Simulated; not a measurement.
# MoPt: the cost of one run

Computed with an electronic-structure code (DFT PBE, scalar-relativistic, plane waves, PAW, unless a step's input says otherwise).

1 further run of the same task is left out (it didn't finish).

### 1 The system as given

Symmetry: P6_3mc, No. 186, hexagonal system. The conventional cell has a = 3.581 Å, b = 3.581 Å, c = 5.735 Å, α = 90.00°, β = 90.00°, γ = 120.00°. Mo (site symmetry 3m) has 4 Pt at 2.18 to 2.19 Å as nearest neighbours. Around Pt (site symmetry 3m) lie 4 Mo at 2.18 to 2.19 Å.

Coordinates:

```cif
data_structure
_symmetry_space_group_name_H-M 'P 1'
_symmetry_Int_Tables_number 1
_cell_length_a 3.5813
_cell_length_b 3.5813
_cell_length_c 5.7353
_cell_angle_alpha 90.000
_cell_angle_beta 90.000
_cell_angle_gamma 120.000
_cell_volume 63.70
loop_
_atom_site_label
_atom_site_type_symbol
_atom_site_fract_x
_atom_site_fract_y
_atom_site_fract_z
_atom_site_occupancy
Mo1 Mo 0.33333 0.66667 0.00000 1
Mo2 Mo 0.66667 0.33333 0.50000 1
Pt1 Pt 0.33333 0.66667 0.38210 1
Pt2 Pt 0.66667 0.33333 0.88210 1
```

This is candidate A: wurtzite type (P6_3mc, No. 186).

(A quick probe on a coarse mesh, which set the mesh and smearing, is not shown.)

### 3 Rough relaxation on the coarse mesh (candidate A)

The input, input.yaml:

```yaml
crystal:
  lattice:
    - [3.5812749833, 0.0, 0.0]
    - [-1.7906374916, 3.1014751134, 0.0]
    - [0.0, 0.0, 5.7352883846]
  atoms:
    - { symbol: Mo, position: [0.3333333333, 0.6666666667, 0.0] }
    - { symbol: Mo, position: [0.6666666667, 0.3333333333, 0.5] }
    - { symbol: Pt, position: [0.3333333333, 0.6666666667, 0.3821] }
    - { symbol: Pt, position: [0.6666666667, 0.3333333333, 0.8821] }
basis:
  ecutwfc: 420
kpoints:
  mp_grid: { grid: [6, 6, 4] }
hamiltonian:
  xc: pbe
scf:
  occupations: { method: gaussian, width: 0.1 }
  lower_state_search: "off"
output:
  forces: true
  stress: true
  eigenvalues: true
relax:
  adjacent_minimum: "off"
  f_tol: 0.04
  max_steps: 70
  cell: { stress_tol: 0.4 }
```

On the command line:

```bash
$ dft run input.yaml --threads 1 --pin off --max-ram 2560MiB --backend cpu --events-out ev --progress --plain --runs-dir out
```

Q: Estimate wall time and peak memory on 1 thread of Arm Neoverse V2, shared host.

About 83 s, with a peak of 0.35 GiB.
